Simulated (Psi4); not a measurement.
**B3LYP/cc-pVDZ run of CH6O2Si (SMILES C[SiH](O)O)**

What is the vertical ionisation energy of CH6O2Si at B3LYP/cc-pVDZ? 

The results are computed with Psi4 1.11.

1 further run of the same task is left out (set aside as unsound or not needed).

### 1 The molecule

CH6O2Si: 10 atoms, total charge 0, spin state singlet. As SMILES, `C[SiH](O)O`. The shape is that of a PBE0-D4/def2-TZVP optimisation. This is one conformer, not always the lowest.

Bond lengths: C1–Si2 1.852 Å, Si2–O3 1.647 Å, Si2–O4 1.646 Å, C1–H5 1.093 Å, C1–H6 1.093 Å, C1–H7 1.092 Å, Si2–H8 1.484 Å, O3–H9 0.958 Å, O4–H10 0.958 Å. Some angles: C1–Si2–O3 105.2°, C1–Si2–O4 112.8°, O3–Si2–O4 112.2°, C1–Si2–H8 113.0°, O3–Si2–H8 110.8°, O4–Si2–H8 103.1°, Si2–C1–H5 111.0°, Si2–C1–H6 110.6°, Si2–C1–H7 110.8°, Si2–O3–H9 117.2°.

### 2 Energy and gradient at B3LYP/cc-pVDZ

Contents of ch6o2si.json:

```json
{
 "schema_name": "qcschema_input",
 "schema_version": 1,
 "molecule": {
  "schema_name": "qcschema_molecule",
  "schema_version": 2,
  "symbols": ["C", "Si", "O", "O", "H", "H", "H", "H", "H", "H"],
  "geometry": [-2.44341588, 0.65724675, -0.2766559, 0.97793327, 0.3401507, 0.39079536, 1.22907787, -2.1845234, 2.19359409, 2.69285973, 0.11054898, -2.19510587, -3.17681859, -1.03897142, -1.20110992, -3.5024184, 0.92426505, 1.47549816, -2.80510946, 2.27485231, -1.50686761, 2.05715586, 2.58873582, 1.6718407, 2.8752183, -2.58306664, 2.83421124, 2.25274251, -1.18599212, -3.38053106],
  "molecular_charge": 0,
  "molecular_multiplicity": 1,
  "fix_symmetry": "c1"
 },
 "driver": "gradient",
 "model": {
  "method": "b3lyp",
  "basis": "cc-pVDZ"
 },
 "keywords": {
  "reference": "rks",
  "puream": true,
  "e_convergence": 1e-09,
  "d_convergence": 1e-08,
  "scf_type": "pk",
  "dft_radial_points": 99,
  "dft_spherical_points": 590
 }
}
```

Command:

```
$ psi4 --qcschema ch6o2si.json -n 1 --memory 1600MB
```

stdout:

```text
[...]
  Running in c1 symmetry.
[...]
  Nuclear repulsion =  183.964371712465692
[...]
  Multiplicity = 1
[...]
  Nalpha       = 21
  Nbeta        = 21
[...]
    Number of basis functions: 90
[...]
   @RKS iter   1:  -481.29715780460526   -1.64354e-01   1.17755e-02 ADIIS/DIIS
[...]
   @RKS iter  11:  -481.76988655441164   -8.69704e-12   6.71259e-09 DIIS
[...]
    Orbital Energies [Eh]
    ---------------------
    Doubly Occupied:
       1A    -66.168486     2A    -19.131939     3A    -19.131689
       4A    -10.165875     5A     -5.309553     6A     -3.670005
       7A     -3.668227     8A     -3.666571     9A     -1.008160
      10A     -0.987690    11A     -0.699781    12A     -0.559952
      13A     -0.516519    14A     -0.420001    15A     -0.408682
      16A     -0.392874    17A     -0.375864    18A     -0.371194
      19A     -0.317703    20A     -0.311245    21A     -0.295056
[...]
  @RKS Final Energy:  -481.76988655441164
   => Energetics <=
    Nuclear Repulsion Energy =            183.9643717124656916
    One-Electron Energy =               -1029.7730221497529328
    Two-Electron Energy =                 401.1368217087278936
    DFT Exchange-Correlation Energy =     -37.0980578258522726
    Empirical Dispersion Energy =           0.0000000000000000
    VV10 Nonlocal Energy =                  0.0000000000000000
    Total Energy =                       -481.7698865544116416
[...]
 Multipole Moments:
 ------------------------------------------------------------------------------------
     Multipole            Electronic (a.u.)      Nuclear  (a.u.)        Total (a.u.)
 ------------------------------------------------------------------------------------
 L = 1.  Multiply by 2.5417464519 to convert [e a0] to [Debye]
 Dipole X            :          3.3298561           -3.3620048           -0.0321487
 Dipole Y            :         -1.4041147            1.0518773           -0.3522374
 Dipole Z            :          0.1598675           -0.3355948           -0.1757273
 Magnitude           :                                                    0.3949491
[...]
  -Total Gradient:
     Atom            X                  Y                   Z
    ------   -----------------  -----------------  -----------------
       1        0.000672749699    -0.000106323613    -0.000054655562
       2        0.009268000536    -0.017845708716    -0.006900342022
       3        0.005601376677     0.019429993753    -0.011868231384
       4       -0.016772547022    -0.004355069592     0.016111534266
       5        0.002449139274     0.005223718685     0.002959989526
       6        0.003581872501    -0.000945072931    -0.005419745814
       7        0.001348100761    -0.005105000884     0.003811505249
       8       -0.001274953242    -0.003297400344    -0.000880200252
       9       -0.007187028296     0.001407947262    -0.002782135084
      10        0.002307689583     0.005596246207     0.005015615006
[...]
```

It took 59 s on 1 thread of Intel Xeon Platinum 8259CL at 2.50GHz (Skylake/Cascade Lake), shared host; peak memory 1.1 GiB.

### 3 The doublet cation: a single-point energy at UB3LYP/cc-pVDZ

Contents of ch6o2si.in:

```
memory 1600 mb

molecule {
  1 2
  C
  Si 1 1.852247
  O 2 1.64702 1 105.23682
  O 2 1.646462 3 112.15234 1 -122.95067
  H 1 1.093446 2 110.96998 4 64.1615
  H 1 1.092572 5 107.68526 2 -121.13316
  H 1 1.092324 6 108.33348 5 116.96011
  H 2 1.483767 4 103.10569 3 119.21704
  H 3 0.958235 2 117.18085 8 -53.29415
  H 4 0.958374 2 117.57356 8 -176.52039
  symmetry c1
  no_reorient
  no_com
}

set {
  basis                cc-pVDZ
  reference            uks
  puream               true
  e_convergence        1e-09
  d_convergence        1e-08
  scf_type             pk
  dft_radial_points    99
  dft_spherical_points 590
  maxiter              100
}

e, wfn = energy('b3lyp', return_wfn=True)
print_variables()
```

Command:

```
$ psi4 ch6o2si.in ch6o2si.out -n 1
```

ch6o2si.out:

```text
[...]
  Running in c1 symmetry.
[...]
  Nuclear repulsion =  183.964359296917422
[...]
  Multiplicity = 2
[...]
  Nalpha       = 21
  Nbeta        = 20
[...]
    Number of basis functions: 90
[...]
   @UKS iter   1:  -480.95984219306195    1.72961e-01   1.08102e-02 DIIS/ADIIS
[...]
   @UKS iter  18:  -481.38468906246294    6.25278e-13   9.68354e-09 DIIS
[...]
   @S^2 Observed:                7.563117384E-01
[...]
    Orbital Energies [Eh]
    ---------------------
    Alpha Occupied:
       1A    -66.433627     2A    -19.408090     3A    -19.395109
       4A    -10.420526     5A     -5.575060     6A     -3.935370
       7A     -3.933415     8A     -3.932789     9A     -1.270850
      10A     -1.247321    11A     -0.948273    12A     -0.813093
      13A     -0.767175    14A     -0.676535    15A     -0.656754
      16A     -0.633283    17A     -0.625467    18A     -0.619010
      19A     -0.584924    20A     -0.568360    21A     -0.566920
    Alpha Virtual:
      22A     -0.167506    23A     -0.153761    24A     -0.130170
      25A     -0.101413    26A     -0.082008    27A     -0.066616
[...]
  @UKS Final Energy:  -481.38468906246294
   => Energetics <=
    Nuclear Repulsion Energy =            183.9643592969174222
    One-Electron Energy =               -1019.1344415404334995
    Two-Electron Energy =                 390.5767476113598491
    DFT Exchange-Correlation Energy =     -36.7913544303067326
    Empirical Dispersion Energy =           0.0000000000000000
    VV10 Nonlocal Energy =                  0.0000000000000000
    Total Energy =                       -481.3846890624629395
[...]
 Multipole Moments:
 ------------------------------------------------------------------------------------
     Multipole            Electronic (a.u.)      Nuclear  (a.u.)        Total (a.u.)
 ------------------------------------------------------------------------------------
 L = 1.  Multiply by 2.5417464519 to convert [e a0] to [Debye]
 Dipole X            :          0.7175660           -0.6833597            0.0342063
 Dipole Y            :         -0.3719939            0.4284604            0.0564665
 Dipole Z            :          3.1137449           -3.4455179           -0.3317730
 Magnitude           :                                                    0.3382778
[...]
```

Wall time 78 s (1 thread of Intel Xeon Platinum 8259CL at 2.50GHz (Skylake/Cascade Lake), shared host); peak memory 1.1 GiB.

### 4 Summary of results

At B3LYP/cc-pVDZ:

```
                                          quantity          value
                     singlet CH6O2Si: total energy  -481.76989 Eh
                    singlet CH6O2Si: dipole moment         1.00 D
                      singlet CH6O2Si: HOMO energy       -8.03 eV
                      singlet CH6O2Si: LUMO energy        1.11 eV
                    singlet CH6O2Si: HOMO–LUMO gap        9.14 eV
         singlet CH6O2Si: largest force on an atom     1.217 eV/Å
                      doublet cation: total energy  -481.38469 Eh
doublet cation: HOMO energy (highest over α and β)      -14.77 eV
 doublet cation: LUMO energy (lowest over α and β)      -12.94 eV
                              doublet cation: ⟨S²⟩          0.756
vertical ionisation energy (to the doublet cation)      10.482 eV
```

Removing an electron at fixed nuclei costs 10.48 eV (242 kcal/mol). The largest force (singlet CH6O2Si) is 1.22 eV/Å: the shape isn't a stationary point for this species at this level. The negative HOMO energy of the first species, 8.03 eV, lies 2.45 eV below that difference.
